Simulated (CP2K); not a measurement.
# C2H10BNSi (SMILES CBC(N)[SiH3]) at PM6, part 2 of 2

CP2K 2026.2. The steps go on from the part before.

## (3) The distorted shape at the same level

molecule.pdb reads:

```
HETATM    1 C    MOL A   1      -1.930   0.556   1.056  1.00  0.00           C
HETATM    2 B    MOL A   1      -0.536   0.826   0.354  1.00  0.00           B
HETATM    3 C    MOL A   1       0.206  -0.394  -0.401  1.00  0.00           C
HETATM    4 N    MOL A   1       0.662  -1.389   0.566  1.00  0.00           N
HETATM    5 Si   MOL A   1       1.755   0.290  -1.185  1.00  0.00          SI
HETATM    6 H    MOL A   1      -2.373   1.539   1.471  1.00  0.00           H
HETATM    7 H    MOL A   1      -1.853  -0.180   1.857  1.00  0.00           H
HETATM    8 H    MOL A   1      -2.634   0.194   0.278  1.00  0.00           H
HETATM    9 H    MOL A   1      -0.078   1.921   0.436  1.00  0.00           H
HETATM   10 H    MOL A   1      -0.433  -0.770  -1.164  1.00  0.00           H
HETATM   11 H    MOL A   1       1.054  -2.158   0.021  1.00  0.00           H
HETATM   12 H    MOL A   1      -0.287  -1.878   0.930  1.00  0.00           H
HETATM   13 H    MOL A   1       2.595   0.882  -0.197  1.00  0.00           H
HETATM   14 H    MOL A   1       2.396  -0.764  -1.902  1.00  0.00           H
HETATM   15 H    MOL A   1       1.417   1.334  -2.107  1.00  0.00           H
END
```

mol.inp reads:

```
&GLOBAL
 PROJECT_NAME mol
 RUN_TYPE ENERGY_FORCE
 PRINT_LEVEL MEDIUM
&END GLOBAL

&FORCE_EVAL
 METHOD QS
 &DFT
  CHARGE 0
  MULTIPLICITY 1
  &QS
   METHOD PM6
   EPS_DEFAULT 1.0E-10
   &SE
    &COULOMB
     CUTOFF [angstrom] 50
     RC_RANGE [angstrom] 0
    &END COULOMB
    &EXCHANGE
     CUTOFF [angstrom] 50
     RC_RANGE [angstrom] 0
    &END EXCHANGE
   &END SE
  &END QS
  # cluster boundary conditions
  &POISSON
   PERIODIC NONE
   POISSON_SOLVER ANALYTIC
  &END POISSON
  # SCF settings
  &SCF
   SCF_GUESS ATOMIC
   EPS_SCF 1.0E-07
   MAX_SCF 80
   ADDED_MOS 4
   &DIAGONALIZATION
    ALGORITHM STANDARD
   &END DIAGONALIZATION
   &MIXING
    METHOD DIRECT_P_MIXING
    ALPHA 0.4
   &END MIXING
  &END SCF
  # extra output
  &PRINT
   &MOMENTS
    PERIODIC F
    REFERENCE COM
    MAX_MOMENT 1
   &END MOMENTS
   &MO ON
    ENERGIES T
    OCCUPATION_NUMBERS T
    NDIGITS 6
    &EACH
     QS_SCF 0
    &END EACH
    ADD_LAST NUMERIC
   &END MO
   &HIRSHFELD OFF
   &END HIRSHFELD
  &END PRINT
 &END DFT
 &SUBSYS
  # box in angstrom
  &CELL
   ABC [angstrom] 13.2 12.1 12
   PERIODIC NONE
  &END CELL
  &TOPOLOGY
   COORD_FILE_NAME molecule.pdb
   COORD_FILE_FORMAT PDB
   CONN_FILE_FORMAT OFF
   &CENTER_COORDINATES
   &END CENTER_COORDINATES
  &END TOPOLOGY
 &END SUBSYS
 # extra output
 &PRINT
  &FORCES ON
  &END FORCES
 &END PRINT
&END FORCE_EVAL
```

On the command line:

```sh
OMP_NUM_THREADS=1 cp2k.psmp -i mol.inp -o mol.out
```

The log of the run:

```text
CP2K| version string:                                       CP2K version 2026.2
 CP2K| Input file name                                                   mol.inp

 GLOBAL| Basis set file name                                           BASIS_SET
 GLOBAL| Potential file name                                           POTENTIAL
 GLOBAL| Coordinate file name                                       molecule.pdb
 GLOBAL| Method name                                                        CP2K
 GLOBAL| Project name                                                        mol
 GLOBAL| Run type                                                   ENERGY_FORCE
 GLOBAL| FFT library                                                       FFTW3
 GLOBAL| Diagonalization library                                       ScaLAPACK
 GLOBAL| Global print level                                               MEDIUM
 GLOBAL| Total number of message passing processes                             1
 GLOBAL| Number of threads for this process                                    1
 GLOBAL| CPU model name                          AMD EPYC 7R43 64-Core Processor

 CELL| Volume [angstrom^3]:                                          1916.640000
 CELL| Vector a [angstrom]:      13.200     0.000     0.000   |a| =    13.200000
 CELL| Vector b [angstrom]:       0.000    12.100     0.000   |b| =    12.100000
 CELL| Vector c [angstrom]:       0.000     0.000    12.000   |c| =    12.000000
 CELL| Angle (b,c), alpha [degree]:                                    90.000000
 CELL| Angle (a,c), beta  [degree]:                                    90.000000
 CELL| Angle (a,b), gamma [degree]:                                    90.000000
 CELL| Numerically orthorhombic:                                             YES
 CELL| Periodicity                                                          NONE

                                   2008 - 2015

 SEMIEMPIRICAL|                             Coulomb Integral cutoff/taper values
 SEMIEMPIRICAL| Cutoff [a.u.]                                             94.486
 SEMIEMPIRICAL| Taper  [a.u.]                                             94.486
 SEMIEMPIRICAL| Range  [a.u.]                                              0.000

 SEMIEMPIRICAL|                            Exchange Integral cutoff/taper values
 SEMIEMPIRICAL| Cutoff [a.u.]                                             94.486
 SEMIEMPIRICAL| Taper  [a.u.]                                             94.486
 SEMIEMPIRICAL| Range  [a.u.]                                              0.000

 ATOMIC KIND INFORMATION

  1. Atomic kind: C                                     Number of atoms:       2

     Orbital Basis Set                                             Carbon_STO-6G

       Number of orbital shell sets:                                           2
       Number of orbital shells:                                               2
       Number of primitive Cartesian functions:                               12
       Number of Cartesian basis functions:                                    4
       Number of spherical basis functions:                                    4
       Norm type:                                                              2

     AE Potential information for                                         Carbon
       Gaussian exponent of the core charge distribution:               3.373250
       Electronic configuration (s p d ...):                       2   2   0   0

  2. Atomic kind: B                                     Number of atoms:       1

     Orbital Basis Set                                              Boron_STO-6G

       Number of orbital shell sets:                                           2
       Number of orbital shells:                                               2
       Number of primitive Cartesian functions:                               12
       Number of Cartesian basis functions:                                    4
       Number of spherical basis functions:                                    4
       Norm type:                                                              2

     AE Potential information for                                          Boron
       Gaussian exponent of the core charge distribution:               2.974420
       Electronic configuration (s p d ...):                       2   1   0   0

  3. Atomic kind: N                                     Number of atoms:       1

     Orbital Basis Set                                           Nitrogen_STO-6G

       Number of orbital shell sets:                                           2
       Number of orbital shells:                                               2
       Number of primitive Cartesian functions:                               12
       Number of Cartesian basis functions:                                    4
       Number of spherical basis functions:                                    4
       Norm type:                                                              2

     AE Potential information for                                       Nitrogen
       Gaussian exponent of the core charge distribution:               3.555556
       Electronic configuration (s p d ...):                       2   3   0   0

  4. Atomic kind: SI                                    Number of atoms:       1

     Orbital Basis Set                                            Silicon_STO-6G

       Number of orbital shell sets:                                           3
       Number of orbital shells:                                               3
       Number of primitive Cartesian functions:                               18
       Number of Cartesian basis functions:                                   10
       Number of spherical basis functions:                                    9
       Norm type:                                                              2

     AE Potential information for                                        Silicon
       Gaussian exponent of the core charge distribution:               1.623245
       Electronic configuration (s p d ...):                       2   2   0   0

  5. Atomic kind: H                                     Number of atoms:      10

     Orbital Basis Set                                           Hydrogen_STO-6G

       Number of orbital shell sets:                                           1
       Number of orbital shells:                                               1
       Number of primitive Cartesian functions:                                6
       Number of Cartesian basis functions:                                    1
       Number of spherical basis functions:                                    1
       Norm type:                                                              2

     AE Potential information for                                       Hydrogen
       Gaussian exponent of the core charge distribution:              12.500000
       Electronic configuration (s p d ...):                       1   0   0   0

 MOLECULE KIND INFORMATION

 All atoms are their own molecule, skipping detailed information

 TOTAL NUMBERS AND MAXIMUM NUMBERS

  Total number of            - Atomic kinds:                                   5
                             - Atoms:                                         15
                             - Shell sets:                                    21
                             - Shells:                                        21
                             - Primitive Cartesian functions:                126
                             - Cartesian basis functions:                     36
                             - Spherical basis functions:                     35

  Maximum angular momentum of the orbital basis functions:                     2

 MODULE QUICKSTEP: ATOMIC COORDINATES IN ANGSTROM

   Atom Kind Element         X             Y             Z       Z(eff)     Mass
      1    1 C     6      4.689500      6.724500      7.181000   4.0000  12.0107
      2    2 B     5      6.083500      6.994500      6.479000   3.0000  10.8110
      3    1 C     6      6.825500      5.774500      5.724000   4.0000  12.0107
[... 11 lines of this table left out ...]
     15    5 H     1      8.036500      7.502500      4.018000   1.0000   1.0079

 SCF PARAMETERS         Density guess:                                    ATOMIC
                        --------------------------------------------------------
                        max_scf:                                              80
                        max_scf_history:                                       0
                        max_diis:                                              4
                        --------------------------------------------------------
                        eps_scf:                                        1.00E-07
                        eps_scf_history:                                0.00E+00
                        eps_diis:                                       1.00E-01
                        eps_eigval:                                     1.00E-05
                        --------------------------------------------------------
                        level_shift [a.u.]:                             0.000000
                        added MOs                                         4    0
                        --------------------------------------------------------
                        Mixing method:                           DIRECT_P_MIXING
                        --------------------------------------------------------
                        No outer SCF

 PW_GRID| Information for grid number                                          1
 PW_GRID| Cutoff [a.u.]                                                      1.0
 PW_GRID| spherical cutoff:                                                   NO
 PW_GRID|   Bounds   1             -6       5                Points:          12
 PW_GRID|   Bounds   2             -6       5                Points:          12
 PW_GRID|   Bounds   3             -6       5                Points:          12
 PW_GRID| Volume element (a.u.^3)   7.485         Volume (a.u.^3)     12934.1280
 PW_GRID| Grid span                                                    FULLSPACE

 POISSON| Solver                                                        ANALYTIC
 POISSON| Periodicity                                                       NONE

 Extrapolation method: initial_guess

 Number of electrons:                                                         30
 Number of occupied orbitals:                                                 15
 Number of molecular orbitals:                                                19

 Number of orbital functions:                                                 35
 Number of independent orbital functions:                                     35

 SCF WAVEFUNCTION OPTIMIZATION

  Step     Update method      Time    Convergence         Total energy    Change
  ------------------------------------------------------------------------------
     1 P_Mix/Diag. 0.40E+00    0.0     0.76432148       -16.8960121226 -1.69E+01
     2 P_Mix/Diag. 0.40E+00    0.0     0.47238564       -19.6204634690 -2.72E+00
     3 P_Mix/Diag. 0.40E+00    0.0     0.28810732       -21.6482491053 -2.03E+00
     4 P_Mix/Diag. 0.40E+00    0.0     0.17475495       -23.0108280969 -1.36E+00
     5 P_Mix/Diag. 0.40E+00    0.0     0.10561083       -23.8829186310 -8.72E-01
     6 P_Mix/Diag. 0.40E+00    0.0     0.06360234       -24.4269018694 -5.44E-01
     7 DIIS/Diag.  0.47E-02    0.0     0.08514749       -24.7614012009 -3.34E-01
     8 DIIS/Diag.  0.97E-03    0.0     0.00914658       -25.2793925572 -5.18E-01
     9 DIIS/Diag.  0.16E-02    0.0     0.02516028       -25.2793675347  2.50E-05
    10 DIIS/Diag.  0.51E-02    0.0     0.02057382       -25.2789153709  4.52E-04
    11 DIIS/Diag.  0.26E-02    0.0     0.01288852       -25.2791977760 -2.82E-04
    12 DIIS/Diag.  0.24E-03    0.0     0.00161305       -25.2794060773 -2.08E-04
    13 DIIS/Diag.  0.79E-04    0.0     0.00028634       -25.2794082110 -2.13E-06
    14 DIIS/Diag.  0.34E-04    0.0     0.00015226       -25.2794084362 -2.25E-07
    15 DIIS/Diag.  0.74E-05    0.0     0.00003416       -25.2794084717 -3.55E-08
    16 DIIS/Diag.  0.26E-05    0.0     0.00000802       -25.2794084734 -1.75E-09
    17 DIIS/Diag.  0.12E-05    0.0     0.00000680       -25.2794084735 -9.84E-11
    18 DIIS/Diag.  0.15E-06    0.0     0.00000047       -25.2794084735 -3.53E-11
    19 DIIS/Diag.  0.93E-07    0.0     0.00000048       -25.2794084735 -1.03E-12
    20 DIIS/Diag.  0.48E-07    0.0     0.00000012       -25.2794084735 -4.19E-13
    21 DIIS/Diag.  0.46E-07    0.0     0.00000016       -25.2794084735  2.84E-14
    22 DIIS/Diag.  0.51E-07    0.0     0.00000013       -25.2794084735 -6.39E-14
    23 DIIS/Diag.  0.35E-07    0.0     0.00000008       -25.2794084735  4.97E-14

  *** SCF run converged in    23 steps ***

  Core-core repulsion energy [eV]:                           2102.07130549263138
  Core Hamiltonian energy [eV]:                             -1068.30452448610458
  Two-electron integral energy [eV]:                        -3443.30893729356467
  Electronic energy [eV]:                                   -2789.95899313288737

  Total energy [eV]:                                         -687.88768764025565

  Atomic reference energy [eV]:                               688.68856892938174
  Heat of formation [kcal/mol]:                                18.46876273884409

 MO| EIGENVALUES AND OCCUPATION NUMBERS
 MO|
 MO|  Index      Eigenvalue [a.u.]        Eigenvalue [eV]             Occupation
 MO|      1              -1.124193             -30.590858               2.000000
 MO|      2              -0.887800             -24.158260               2.000000
 MO|      3              -0.829282             -22.565907               2.000000
[... 15 lines of this table left out ...]
 MO|     19               0.047718               1.298471               0.000000
 MO| Sum:                                                              30.000000
 MO| E(Fermi):           -0.343814 a.u.         -9.355658 eV
 MO| Band gap:            0.360671 a.u.          9.814358 eV

 POPULATION ANALYSIS

  # Atom   Element   Kind        Atomic population                    Net charge
       1      C         1                 4.634980                     -0.634980
       3      C         1                 4.520107                     -0.520107
       2      B         2                 2.702620                      0.297380
[... 11 lines of this table left out ...]
      15      H         5                 1.014370                     -0.014370
 # Total charge                          30.000000                     -0.000000

 SE_DIPOLE| Dipole type                                             non-periodic
 SE_DIPOLE| Moment [a.u.]           0.72137919       0.32525446       0.46232791
 SE_DIPOLE| Moment [Debye]          1.83356283       0.82671430       1.17512023
 SE_DIPOLE| Derivative [a.u.]       0.00000000       0.00000000       0.00000000

 ENERGY| Total FORCE_EVAL ( QS ) energy [hartree]            -25.279408473542951

 FORCES| Atomic forces [hartree/bohr]
 FORCES|   Atom     x               y               z               |f|
 FORCES|      1 -1.11552826E-02  2.36289237E-02 -5.40423394E-03   2.66828055E-02
 FORCES|      2 -7.71482408E-03 -4.29743151E-03  1.30594199E-02   1.57649889E-02
 FORCES|      3  7.75073818E-03  3.38753350E-02  6.59844974E-04   3.47569800E-02
[... 12 lines of this table left out ...]
 FORCES| Sum     1.52655666E-16 -3.46944695E-16 -5.20417043E-16
 FORCES| Total atomic force                                       6.43823168E-16

 MEMORY| Estimated peak process memory [MiB]                                 188

 -------------------------------------------------------------------------------
 ----                             MULTIGRID INFO                            ----
 -------------------------------------------------------------------------------
 total grid count     :          3660              cutoff [a.u.]            1.00

 -------------------------------------------------------------------------------
 -                                                                             -
 -                                T I M I N G                                  -
 -                                                                             -
 -------------------------------------------------------------------------------
 SUBROUTINE                       CALLS  ASD         SELF TIME        TOTAL TIME
                                MAXIMUM       AVERAGE  MAXIMUM  AVERAGE  MAXIMUM
 CP2K                                 1  1.0    0.006    0.006    0.099    0.099
 qs_forces                            1  2.0    0.000    0.000    0.079    0.079
 qs_energies                          1  3.0    0.000    0.000    0.074    0.074
 scf_env_do_scf                       1  4.0    0.000    0.000    0.071    0.071
 scf_env_do_scf_inner_loop           23  5.0    0.001    0.001    0.071    0.071
 qs_scf_new_mos                      23  6.0    0.000    0.000    0.050    0.050
 calculate_dm_sparse                 23  7.0    0.000    0.000    0.027    0.027
 cp_dbcsr_plus_fm_fm_t               23  8.0    0.000    0.000    0.027    0.027
 dbcsr_multiply_generic              23  9.0    0.001    0.001    0.020    0.020
 rebuild_ks_matrix                   24  6.9    0.000    0.000    0.019    0.019
 build_se_fock_matrix                24  7.9    0.000    0.000    0.019    0.019
 qs_ks_update_qs_env                 23  6.0    0.000    0.000    0.017    0.017
 build_fock_matrix_coulomb           24  8.9    0.005    0.005    0.012    0.012
 make_m2s                            46 10.0    0.001    0.001    0.011    0.011
 eigensolver_simple                  23  7.0    0.001    0.001    0.010    0.010
 -------------------------------------------------------------------------------

 -------------------------------------------------------------------------------
```

It took 1.3 s on 1 thread of AMD EPYC 7R43 (Zen 3), shared host; peak memory 0.18 GiB.

## (4) Summary of results

The summary covers parts 1 to 2.

Level: PM6.

| quantity | value |
| --- | --- |
| first shape: total energy | -25.28322 Eh |
| first shape: dipole moment | 2.26 D |
| first shape: HOMO energy | -9.25 eV |
| first shape: LUMO energy | 0.48 eV |
| first shape: HOMO–LUMO gap | 9.73 eV |
| first shape: heat of formation at this unrelaxed shape | 16.1 kcal/mol |
| first shape: largest force on an atom | 2.784 eV/Å |
| distorted shape: total energy | -25.27941 Eh |
| distorted shape: dipole moment | 2.33 D |
| distorted shape: HOMO energy | -9.36 eV |
| distorted shape: LUMO energy | 0.46 eV |
| distorted shape: HOMO–LUMO gap | 9.81 eV |
| distorted shape: heat of formation at this unrelaxed shape | 18.5 kcal/mol |
| distorted shape: largest force on an atom | 3.577 eV/Å |
| energy change with the atoms displaced | 0.104 eV |

**Reading.** With the atoms displaced the energy rises by 0.10 eV (2.4 kcal/mol). The first shape isn't relaxed at this level, so the change isn't measured from a minimum. The largest force (first shape) is 2.78 eV/Å: the shape isn't a stationary point for this species at this level.
